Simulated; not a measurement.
# NbBiBr4: a trial structure relaxed

Where does NbBiBr4 go from the start given, RbAlF4 type (P4/mmm, No. 123)?

Computed with an electronic-structure code (DFT PBE, scalar-relativistic, plane waves, PAW, unless a step's input says otherwise).

2 further runs of the same task are left out: 1 that didn't finish, 1 set aside as unsound or not needed.

### Step 1. Starting point

It takes space group P4/mmm (No. 123, tetragonal). The conventional cell has a = 4.454 Å, b = 4.454 Å, c = 7.677 Å, α = 90.00°, β = 90.00°, γ = 90.00°. Around Nb (site symmetry 4/mmm) lie 8 Br at 3.58 Å. Bi (site symmetry 4/mmm) has 6 Br at 2.13 to 2.23 Å in its first shell of neighbours. Br (site symmetry mmm) has 2 Bi at 2.23 Å in its first shell of neighbours. Around Br (site symmetry 4mm) lie 1 Bi at 2.13 Å.

As a file:

```cif
data_structure
_symmetry_space_group_name_H-M 'P4/mmm'
_symmetry_Int_Tables_number 123
_cell_length_a 4.4540
_cell_length_b 4.4540
_cell_length_c 7.6771
_cell_angle_alpha 90.000
_cell_angle_beta 90.000
_cell_angle_gamma 90.000
_cell_volume 152.30
loop_
_atom_site_label
_atom_site_type_symbol
_atom_site_symmetry_multiplicity
_atom_site_Wyckoff_symbol
_atom_site_fract_x
_atom_site_fract_y
_atom_site_fract_z
_atom_site_occupancy
Nb1 Nb 1 d 0.50000 0.50000 0.50000 1
Bi1 Bi 1 a 0.00000 0.00000 0.00000 1
Br1 Br 2 f 0.50000 0.00000 0.00000 1
Br2 Br 2 g 0.00000 0.00000 0.27700 1
```

### Step 2. A first look at the start

The input, input.yaml:

```yaml
crystal:
  lattice:
    - [4.4539836246, 0.0, 0.0]
    - [0.0, 4.4539836246, 0.0]
    - [0.0, 0.0, 7.677053008]
  atoms:
    - { symbol: Nb, position: [0.5, 0.5, 0.5] }
    - { symbol: Bi, position: [0.0, 0.0, 0.0] }
    - { symbol: Br, position: [0.5, 0.0, 0.0] }
    - { symbol: Br, position: [0.0, 0.5, 0.0] }
    - { symbol: Br, position: [0.0, 0.0, 0.277] }
    - { symbol: Br, position: [0.0, 0.0, 0.723] }
basis:
  ecutwfc: 420
kpoints:
  mp_grid: { grid: [4, 4, 4] }
hamiltonian:
  xc: pbe
scf:
  occupations: { method: gaussian, width: 0.1 }
  lower_state_search: "off"
output:
  forces: true
  stress: true
  eigenvalues: true
```

Command:

```sh
> dft run input.yaml --threads 1 --pin off --max-ram 2560MiB --backend cpu --events-out ev --progress --plain --runs-dir out
```

Standard output (excerpt; [...] marks lines left out):

```text
[...]
SCF converged after 9 iterations
Free energy (F): -28059.036140 eV
[...]
E sigma→0 (E₀):  -28059.004431 eV
Entropy (-TS):   -0.063418 eV (-10.570 meV/atom)
Fermi energy:    9.979141 eV
[...]
--- Forces (eV/Å), atoms counted from 1 ---
  atom   1  Nb     0.00000000    -0.00000000     0.00000000
  atom   2  Bi    -0.00000000    -0.00000000     0.00000000
  atom   3  Br     0.00000000     0.00000000     0.00000000
  atom   4  Br     0.00000000     0.00000000     0.00000000
  atom   5  Br     0.00000000     0.00000000    16.98890401
  atom   6  Br     0.00000000     0.00000000   -16.98890401
[...]
--- Stress (GPa, compression-positive) ---
       54.230291       0.000000       0.000000
        0.000000      54.230291       0.000000
        0.000000       0.000000      77.194551
  P = ⅓ Tr σ = 61.8850 GPa (618.850 kbar)
--- Band table (eV; the first three rows and the last of 18) ---
[...]
```

It took 7.1 s on 1 thread of Arm Neoverse V1, shared host; peak memory 0.41 GiB.

Read-out: pressure 61.9 GPa, largest force 16.99 eV/Å, gap on this mesh none (metal). Stress or forces are large, so a loose relaxation on a coarse mesh comes first.

### Step 3. A loose first relaxation

Changes to input.yaml since step 2:

```diff
@@ -6,3 +6,3 @@
   atoms:
-    - { symbol: Nb, position: [0.5, 0.5, 0.5] }
+    - { symbol: Nb, position: [0.5, 0.5, 0.5], spin: 3.83 }
     - { symbol: Bi, position: [0.0, 0.0, 0.0] }
@@ -15,3 +15,3 @@
 kpoints:
-  mp_grid: { grid: [4, 4, 4] }
+  mp_grid: { grid: [4, 4, 2] }
 hamiltonian:
@@ -25 +25,9 @@
   eigenvalues: true
+  populations: true
+magnetization:
+  spin_polarized: true
+relax:
+  adjacent_minimum: "off"
+  f_tol: 0.04
+  max_steps: 70
+  cell: { stress_tol: 0.4 }
```

Command:

```sh
> dft run input.yaml --threads 1 --pin off --max-ram 2560MiB --backend cpu --events-out ev --progress --plain --runs-dir out
```

Standard output:

```text
Warning: RAYON_NUM_THREADS=1 ignored (pool sized by the plan → 1); use --threads N
Engine: dft, aarch64-unknown-linux-gnu
Pseudopotentials: kind: paw
Pseudopotential: Nb, paw, valence charge 13, recommended cutoff 420 eV (normal), Nb.paw
Pseudopotential: Bi, paw, valence charge 15, recommended cutoff 420 eV (normal), Bi.paw
Pseudopotential: Br, paw, valence charge 7, recommended cutoff 420 eV (normal), Br.paw
Functional definition: PBE
  parameter kappa = 0.804
  parameter beta = 0.06672455060314922
  exchange = pbe_x(kappa = kappa, mu = beta*pi^2/3)
  correlation = pbe_c(beta = beta)
Crystal: 6 atoms, lattice volume = 152.297 Å³
Basis set: ecut = 420 eV, 3001 PW (Γ), exchange–correlation on 60×60×108 points (8 copies of the dense FFT grid, shifted against one another)
Bands: 36, of which v1, the nominal top of the filled ones, is band 28 counted from 1 (27 counted from 0)
Symmetry: 16 space group operations
Space group: P4/mmm (ITA 123), of the structure as read, at distance tolerance 5.3e-5 Å
Magnetic group: BNS 123.339 (UNI 999), of the structure as read, at distance tolerance 5.3e-5 Å
k-points: 12 of 32
Non-local potential: Nb, projectors of the file, l = 0: 3, l = 1: 2, l = 2: 2, l = 3: 1
Non-local potential: Bi, projectors of the file, l = 0: 2, l = 1: 2, l = 2: 2, l = 3: 2
Non-local potential: Br, projectors of the file, l = 0: 2, l = 1: 2, l = 2: 2
PAW form: soft (Blöchl's): semilocal exchange-correlation on the pseudo side does not see the compensation charge
PAW one-centre angular grid: Nb, 590 points (default); XC on 64 Gauss nodes
PAW one-centre angular grid: Bi, 590 points (default); XC on 64 Gauss nodes
PAW one-centre angular grid: Br, 110 points (default); XC on 64 Gauss nodes
Initial density: superposition of atomic densities (chi_scale 0.1, normalization cell, long waves kept (reshape's long-wave potential 0.28 eV rms))
Starting moments: Σ|m| = 3.83 μB on 1 of 6 sites
Initial wavefunctions: pseudopotential atomic-orbital guess
Functional: x = pbe(κ = 0.804, μ = 0.2195149727645171), c = pbe(β = 0.06672455060314922)
SCF iter   1: F=—  HF=-28066.776577 eV  |F-HF|=—  |Δ(HF+E_count)|=         —  Δρ=5.13e-2 (↑5.13e-2 ↓2.79e-2)  dr2=3.68e1  dr2_m=2.87e-1  M=4.497 μB ∫|m|=4.532 μB  β_m=0.30  ethr=3.10e-3  ⟨swp⟩=9.4  Hψ=4446  notcnv=0
preconditioner: auto → Kerker (q_TF=auto, 2.309 Å⁻¹)  [metal: Δε(μ)=0.044 eV  Ē_g=8.651 eV  σ=0.100 eV  W_gap=0.24  n_scr=36 (ndim 8)  ℏωp=18.1 eV  f_vac=0.001  D(μ)=3.83/eV (n_scr^D=20)]
spin=Collinear: Kerker preconditioning applied to the charge; magnetization (m = ρ↑ − ρ↓) channel mixes plain (no charge-response kernel on spin).
SCF iter   2: F=—  HF=-28063.057937 eV  |F-HF|=—  |Δ(HF+E_count)|=    3.72e0  Δρ=3.44e-2 (↑3.44e-2 ↓1.17e-2)  dr2=1.44e1  dr2_m=3.13e-1  M=5.391 μB ∫|m|=5.392 μB  β_m=0.30  ethr=3.10e-3  ⟨swp⟩=3.0  Hψ=1957  notcnv=0  defer=34
Mixer restart at iter 2: flushing history
spin-set hold released at iteration 2 (the charge has settled, or the pull on large starting moments outlasts its swing): the magnetisation degrees of freedom join the quasi-Newton model from the next iteration; the mixer history was flushed
SCF iter   3: F=—  HF=-28061.838573 eV  |F-HF|=—  |Δ(HF+E_count)|=    1.22e0  Δρ=2.15e-2 (↑2.15e-2 ↓9.69e-3)  dr2=8.65e0  dr2_m=9.35e-2  M=5.376 μB ∫|m|=5.376 μB  β_m=0.62  ethr=3.10e-3  ⟨swp⟩=2.5  Hψ=1220  notcnv=0  defer=38
SCF iter   4: F=—  HF=-28060.687998 eV  |F-HF|=—  |Δ(HF+E_count)|=    1.15e0  Δρ=2.39e-2 (↑2.39e-2 ↓7.28e-3)  dr2=1.54e0  dr2_m=2.61e-1  M=4.747 μB ∫|m|=4.747 μB  β_m=0.81  ethr=3.10e-3  ⟨swp⟩=3.8  Hψ=1687  notcnv=0  defer=42
SCF iter   5: F=—  HF=-28060.890350 eV  |F-HF|=—  |Δ(HF+E_count)|=   2.02e-1  Δρ=1.51e-2 (↑1.51e-2 ↓3.72e-3)  dr2=2.30e0  dr2_m=8.93e-2  M=5.134 μB ∫|m|=5.135 μB  β_m=0.70  ethr=2.74e-3  ⟨swp⟩=3.3  Hψ=1742  notcnv=0  defer=38
SCF iter   6: F=—  HF=-28060.754315 eV  |F-HF|=—  |Δ(HF+E_count)|=   1.36e-1  Δρ=1.23e-2 (↑1.23e-2 ↓2.39e-3)  dr2=1.29e0  dr2_m=5.83e-2  M=5.017 μB ∫|m|=5.018 μB  β_m=0.85  ethr=2.74e-3  ⟨swp⟩=1.5  Hψ=1071  notcnv=0  defer=37
SCF iter   7: F=—  HF=-28060.610340 eV  |F-HF|=—  |Δ(HF+E_count)|=   1.44e-1  Δρ=4.66e-3 (↑4.66e-3 ↓1.14e-3)  dr2=2.22e-1  dr2_m=7.52e-3  M=4.875 μB ∫|m|=4.878 μB  β_m=0.86  ethr=2.30e-3  ⟨swp⟩=2.2  Hψ=1050  notcnv=0  defer=37
SCF iter   8: F=—  HF=-28060.578584 eV  |F-HF|=—  |Δ(HF+E_count)|=   3.18e-2  Δρ=1.08e-3 (↑1.08e-3 ↓9.22e-4)  dr2=1.09e-2  dr2_m=4.74e-4  M=4.874 μB ∫|m|=4.875 μB  β_m=0.93  ethr=3.96e-4  ⟨swp⟩=2.2  Hψ=1161  notcnv=0  defer=37
SCF iter   9: F=—  HF=-28060.578135 eV  |F-HF|=—  |Δ(HF+E_count)|=   4.49e-4  Δρ=6.55e-4 (↑6.55e-4 ↓2.66e-4)  dr2=1.81e-3  dr2_m=1.31e-4  M=4.872 μB ∫|m|=4.873 μB  β_m=0.94  ethr=1.95e-5  ⟨swp⟩=2.0  Hψ=1195  notcnv=0  defer=37
SCF iter  10: F=—  HF=-28060.578039 eV  |F-HF|=—  |Δ(HF+E_count)|=   9.63e-5  Δρ=2.21e-4 (↑2.21e-4 ↓1.89e-4)  dr2=2.85e-4  dr2_m=2.80e-5  M=4.873 μB ∫|m|=4.874 μB  β_m=0.97  ethr=3.23e-6  ⟨swp⟩=1.7  Hψ=924  notcnv=0  defer=37
SCF iter  11: F=—  HF=-28060.578057 eV  |F-HF|=—  |Δ(HF+E_count)|=   1.80e-5  Δρ=1.17e-4 (↑1.17e-4 ↓4.98e-5)  dr2=1.21e-4  dr2_m=4.41e-6  M=4.872 μB ∫|m|=4.874 μB  β_m=0.99  ethr=5.09e-7  ⟨swp⟩=2.3  Hψ=1196  notcnv=0  defer=37
SCF iter  12: F=—  HF=-28060.578050 eV  |F-HF|=—  |Δ(HF+E_count)|=   6.85e-6  Δρ=2.48e-5 (↑2.48e-5 ↓1.15e-5)  dr2=2.58e-6  dr2_m=1.58e-7  M=4.873 μB ∫|m|=4.874 μB  β_m=0.99  ethr=2.15e-7  ⟨swp⟩=1.5  Hψ=873  notcnv=0  defer=37
SCF iter  13: F=—  HF=-28060.578082 eV  |F-HF|=—  |Δ(HF+E_count)|=   3.27e-5  Δρ=9.57e-6 (↑9.57e-6 ↓4.77e-6)  dr2=1.07e-6  dr2_m=2.72e-8  M=4.873 μB ∫|m|=4.874 μB  β_m=1.00  ethr=4.61e-9  ⟨swp⟩=2.3  Hψ=1362  notcnv=0  defer=37
iter 14 did not close the SCF: its close was put off until two iterations running show no level that it waits for move by more than its bar (scf_convergence_deferred on its scf_iter line)
SCF iter  14: F=-28060.578082 eV  HF=-28060.578082 eV  |F-HF|=1.71e-8  |Δ(HF+E_count)|=   5.63e-9  Δρ=2.59e-6 (↑2.59e-6 ↓1.41e-6)  dr2=4.14e-8  dr2_m=2.07e-9  M=4.873 μB ∫|m|=4.874 μB  β_m=1.00  ethr=1.79e-10  ⟨swp⟩=12.0  Hψ=4932  notcnv=0
iter 15 did not close the SCF: its close was put off until two iterations running show no level that it waits for move by more than its bar (scf_convergence_deferred on its scf_iter line)
SCF iter  15: F=-28060.578082 eV  HF=-28060.578082 eV  |F-HF|=1.03e-8  |Δ(HF+E_count)|=   4.33e-9  Δρ=1.37e-6 (↑1.37e-6 ↓5.19e-7)  dr2=1.41e-8  dr2_m=5.72e-10  M=4.873 μB ∫|m|=4.874 μB  β_m=1.00  ethr=7.39e-11  ⟨swp⟩=2.9  Hψ=2714  notcnv=0
SCF iter  16: F=-28060.578082 eV  HF=-28060.578082 eV  |F-HF|=6.55e-10  |Δ(HF+E_count)|=  1.64e-10  Δρ=4.60e-7 (↑4.60e-7 ↓2.18e-7)  dr2=1.24e-9  dr2_m=6.92e-11  M=4.873 μB ∫|m|=4.874 μB  ethr=2.52e-11  ⟨swp⟩=2.1  Hψ=2051  notcnv=0
SCF 1 converged in 16 iterations: F = -28060.578082 eV  dr2 = 1.24e-9
relax step   1: F+E_penalty+E_count = -28060.57808248 eV  Δ(F+E_penalty+E_count) = +0.000e0 eV  max|allowed force component| = 1.703e1 eV/Å  Δτ_max = 0.0000 Å  P = +63.988 GPa  Ω = 152.297 Å³  (16 SCF iters, dr2 threshold 1.00e-7 eV, accepted)
[... from here on, the SCF cycles and remarks between the steps are left out ...]
relax step   2: F+E_penalty+E_count = -28069.12106693 eV  Δ(F+E_penalty+E_count) = -8.543e0 eV  max|allowed force component| = 6.230e0 eV/Å  Δτ_max = 0.1950 Å  P = +38.314 GPa  Ω = 165.687 Å³  energy of the carried Pulay correction = -4.110e-3 eV  (12 SCF iters, dr2 threshold 6.00e-7 eV, accepted)
relax step   3: F+E_penalty+E_count = -28073.91448080 eV  Δ(F+E_penalty+E_count) = -4.793e0 eV  max|allowed force component| = 3.002e0 eV/Å  Δτ_max = 0.0807 Å  P = +22.049 GPa  Ω = 187.196 Å³  energy of the carried Pulay correction = -1.004e-2 eV  (14 SCF iters, dr2 threshold 6.00e-7 eV, accepted)
relax step   4: F+E_penalty+E_count = -28076.65335875 eV  Δ(F+E_penalty+E_count) = -2.739e0 eV  max|allowed force component| = 9.496e-1 eV/Å  Δτ_max = 0.0566 Å  P = +11.207 GPa  Ω = 211.552 Å³  energy of the carried Pulay correction = -1.591e-2 eV  (14 SCF iters, dr2 threshold 6.00e-7 eV, accepted)
relax step   5: F+E_penalty+E_count = -28077.97259794 eV  Δ(F+E_penalty+E_count) = -1.319e0 eV  max|allowed force component| = 2.036e-1 eV/Å  Δτ_max = 0.0081 Å  P = +4.290 GPa  Ω = 239.477 Å³  energy of the carried Pulay correction = -2.178e-2 eV  (16 SCF iters, dr2 threshold 6.00e-7 eV, accepted)
relax step   6: F+E_penalty+E_count = -28078.31275080 eV  Δ(F+E_penalty+E_count) = -3.402e-1 eV  max|allowed force component| = 6.201e-2 eV/Å  Δτ_max = 0.0274 Å  P = -0.348 GPa  Ω = 267.381 Å³  energy of the carried Pulay correction = -2.689e-2 eV  (13 SCF iters, dr2 threshold 6.00e-7 eV, accepted)
relax step   7: F+E_penalty+E_count = -28078.31701823 eV  Δ(F+E_penalty+E_count) = -4.267e-3 eV  max|allowed force component| = 3.196e-2 eV/Å  Δτ_max = 0.0083 Å  P = +0.006 GPa  Ω = 264.752 Å³  energy of the carried Pulay correction = -2.643e-2 eV  (9 SCF iters, dr2 threshold 2.40e-7 eV, accepted)
relax step   8: F+E_penalty+E_count = -28078.65190526 eV  Δ(F+E_penalty+E_count) = -3.349e-1 eV  max|allowed force component| = 2.949e-2 eV/Å  Δτ_max = 0.0000 Å  P = +1.886 GPa  Ω = 264.752 Å³  stress off target by 2.17e0 GPa  SCF on the basis re-selected at this cell (its energy is not comparable with the rows above)  (8 SCF iters)
relax step   9: F+E_penalty+E_count = -28078.75613006 eV  Δ(F+E_penalty+E_count) = -1.042e-1 eV  max|allowed force component| = 2.516e-2 eV/Å  Δτ_max = 0.0206 Å  P = +0.812 GPa  Ω = 277.334 Å³  energy of the carried Pulay correction = -1.050e-3 eV  (10 SCF iters, dr2 threshold 6.00e-7 eV, accepted)
relax step  10: F+E_penalty+E_count = -28078.78527693 eV  Δ(F+E_penalty+E_count) = -2.915e-2 eV  max|allowed force component| = 7.227e-3 eV/Å  Δτ_max = 0.0202 Å  P = -0.065 GPa  Ω = 290.836 Å³  energy of the carried Pulay correction = -2.210e-3 eV  (10 SCF iters, dr2 threshold 6.00e-7 eV, accepted)
relax step  11: F+E_penalty+E_count = -28078.78689028 eV  Δ(F+E_penalty+E_count) = -1.613e-3 eV  max|allowed force component| = 7.029e-3 eV/Å  Δτ_max = 0.0000 Å  P = -0.072 GPa  Ω = 290.836 Å³  stress off target by 9.69e-2 GPa  SCF on the basis re-selected at this cell (its energy is not comparable with the rows above)  (10 SCF iters)
basis re-selected at this cell: Δ(F+E_penalty+E_count) = -1.613e-3 eV, ΔP = -0.007 GPa vs the last step (what re-selecting the basis moved, of the pressure what is left beyond the Pulay correction that the steps carried, after the strain that the cell walked since its last selection, with what the two solves' SCF thresholds leave and, on support functions, any second-order correction that the steps lacked; it is no measure of the basis error at this ecutwfc). The dense FFT grid was sized anew with the basis: this SCF ran on 40×40×64 points, the steps before it on 40×40×60, so part of this shift can come from that change (see relax.cell in the input reference). This SCF's stress stands 9.69e-2 GPa from its target on what of the cell is left free (relax.cell.stress_tol is 4.00e-1 GPa) and its largest allowed force component is 7.03e-3 eV/Å (relax.f_tol is 4.00e-2 eV/Å): within both
SCF converged after 10 iterations
Magnetization: 4.0000 μB (30.0000 up, 26.0000 down)
Absolute magnetization: 4.0612 μB (∫|ρ↑−ρ↓|, with the PAW one-centre terms)
Spin contamination: 0.0149 ħ² per cell (⟨S²⟩ above its minimum at these occupations)
Per-site moments (μB) at R_I (Å): [(3.6995972262523824, 1.7874212846849873), (0.004523253865950307, 1.161206905206448), (0.002893629743260812, 1.161206905206448), (0.0028936297432607195, 1.161206905206448), (-0.011742512533262266, 1.1866482252661696), (-0.011742512533262334, 1.1866482252661694)]
Free energy (F): -28078.786890 eV
Harris-Foulkes:  -28078.786890 eV  (|F-HF|=2.02e-9)
Internal energy: -28078.740783 eV  (E = F + TS)
E sigma→0 (E₀):  -28078.763836 eV
Entropy (-TS):   -0.046108 eV (-7.685 meV/atom)
Fermi energy:    2.049574 eV
--- Per-component energies (eV) ---
  E_band       = -617.276354
  E_kinetic    = 1222.071195
  E_local      = -5137.415434  (includes V_loc(G=0)·N_el)
  E_nonlocal   = 972.722051
  E_hartree    = 1764.699203
  E_xc         = -1377.530532
  E_vxc        = -761.170490  (∫ρ·V_xc dr)
  E_paw        = -22725.710148  (= ΣΔE_a)
  E_vpaw       = -442.881666  (= ΣTr[D̂ρ^β])
  E_aug_tail   = -0.000403  (compensation charges beyond the density's cutoff)
  E_ewald      = -2797.576714
  E_smearing   = -0.046108  (= −TS)
  E_closure    = 0.000000  (closes the sum)
  Σ components = -28078.786890   (vs F -28078.786890, Δ=0.00e0)
--- Forces (eV/Å), atoms counted from 1 ---
  atom   1  Nb     0.00000000     0.00000000     0.00000000
  atom   2  Bi    -0.00000000    -0.00000000     0.00000000
  atom   3  Br    -0.00000000     0.00000000     0.00000000
  atom   4  Br     0.00000000     0.00000000     0.00000000
  atom   5  Br     0.00000000     0.00000000     0.00702881
  atom   6  Br     0.00000000     0.00000000    -0.00702881
  max |Σ_I F_I| component: 1.27e-28 eV/Å
--- Stress (GPa, compression-positive) ---
       -0.096920       0.000000       0.000000
        0.000000      -0.096920       0.000000
        0.000000       0.000000      -0.023313
  P = ⅓ Tr σ = -0.0724 GPa (-0.724 kbar)
--- Band table (eV; the first three rows and the last of 24) ---
  k-point 0 ↑: bands = ["-53.5461", "-29.8697", "-29.8697", "-29.6534", "-21.7496", "-21.6923", "-21.6402", "-21.6285", "-21.6285", "-13.3551", "-12.4038", "-12.0711", "-11.9556", "-7.9830", "-3.4338", "-3.4338", "-1.8600", "-0.5912", "-0.1216", "-0.0803", "-0.0803", "-0.0015", "-0.0015", "0.1669", "0.1669", "0.1888", "1.3738", "1.6970", "1.8347", "1.8347", "2.0207", "2.1030", "5.4004", "5.7129", "6.7632", "6.7632"]
[... 3 lines left out ...]
--- Relaxed structure (9 steps of the walk, 9 accepted, 2 SCFs on fresh bases) ---
  F+E_penalty+E_count = -28078.78689028 eV   max|allowed force component| = 7.029e-3 eV/Å   (the final SCF, on the basis selected at the relaxed cell)
  cell:  # Å, volume = 290.8359 Å³
    - [5.6300940858494455, -5.9432897257635614e-33, 0.0]
    - [-5.9432897257635614e-33, 5.6300940858494455, 0.0]
    - [0.0, 0.0, 9.17522576394256]
  atoms:
    - { symbol: Nb, position: [0.49999999999999994, 0.49999999999999994, 0.49999999999999994] }
    - { symbol: Bi, position: [-4.887090425165495e-35, -6.967482028965786e-37, 3.766035991000517e-20] }
    - { symbol: Br, position: [0.49999999999999994, -8.339864852853011e-36, 3.766035991000517e-20] }
    - { symbol: Br, position: [3.6470193812222895e-35, 0.49999999999999994, 3.766035991000517e-20] }
    - { symbol: Br, position: [2.435099779820365e-35, -4.2016027992854285e-36, 0.31353157342976506] }
    - { symbol: Br, position: [-7.446056552167474e-36, 7.579775904238534e-36, 0.686468426570235] }
--- Löwdin populations: 6 sites ---
  site symbol       q [e]    m [muB]
     0     Nb     12.2269     3.9957
     1     Bi     14.0504     0.0099
     2     Br      7.3122     0.0019
     3     Br      7.3122     0.0019
     4     Br      7.4479    -0.0189
     5     Br      7.4479    -0.0189
  spilling = 0.003618 (of n_electrons = 56.000000)
```

It took 3.1 min on 1 thread of Arm Neoverse V1, shared host; peak memory 0.65 GiB.

The steps of the relaxation:

```csv
step,energy from step 1 (eV/cell),largest force component (eV/Å),pressure (GPa),volume (Å³)
1,0.0000,17.0292,63.99,152.30
2,-8.5430,6.2297,38.31,165.69
3,-13.3364,3.0021,22.05,187.20
4,-16.0753,0.9496,11.21,211.55
5,-17.3945,0.2036,4.29,239.48
6,-17.7347,0.0620,-0.35,267.38
7,-17.7389,0.0320,0.01,264.75
8,-18.0738,0.0295,1.89,264.75
9,-18.1780,0.0252,0.81,277.33
10,-18.2072,0.0072,-0.07,290.84
11,-18.2088,0.0070,-0.07,290.84
```

Step 1 is the start. Steps 8, 11 each repeat the geometry before them on a plane-wave basis chosen anew, so the energy can jump there without any move.

|  | before | after | change |
| --- | --- | --- | --- |
| a (Å) | 4.454 | 5.630 | +26.4 % |
| b (Å) | 4.454 | 5.630 | +26.4 % |
| c (Å) | 7.677 | 9.175 | +19.5 % |
| volume (Å³/atom) | 25.38 | 48.47 | +91.0 % |
| shortest distance (Å) | 2.127 | 2.815 | +32.4 % |
| space group (0.01 Å) | P4/mmm | P4/mmm | same |


Forces and stress were held to the start's 16 operations: a distortion of lower symmetry was not tested.

By site:

| atom | moment in the atom's sphere (μB) | Löwdin electrons |
| --- | --- | --- |
| Nb1 | 3.70 | 12.23 |
| Bi2 | 0.00 | 14.05 |
| Br3 | 0.00 | 7.31 |
| Br4 | 0.00 | 7.31 |
| Br5 | -0.01 | 7.45 |
| Br6 | -0.01 | 7.45 |

The Löwdin counts miss 0.20 of the 56 electrons, which the atomic orbitals do not span, so they are no charges.

[end of part 1 of 2]
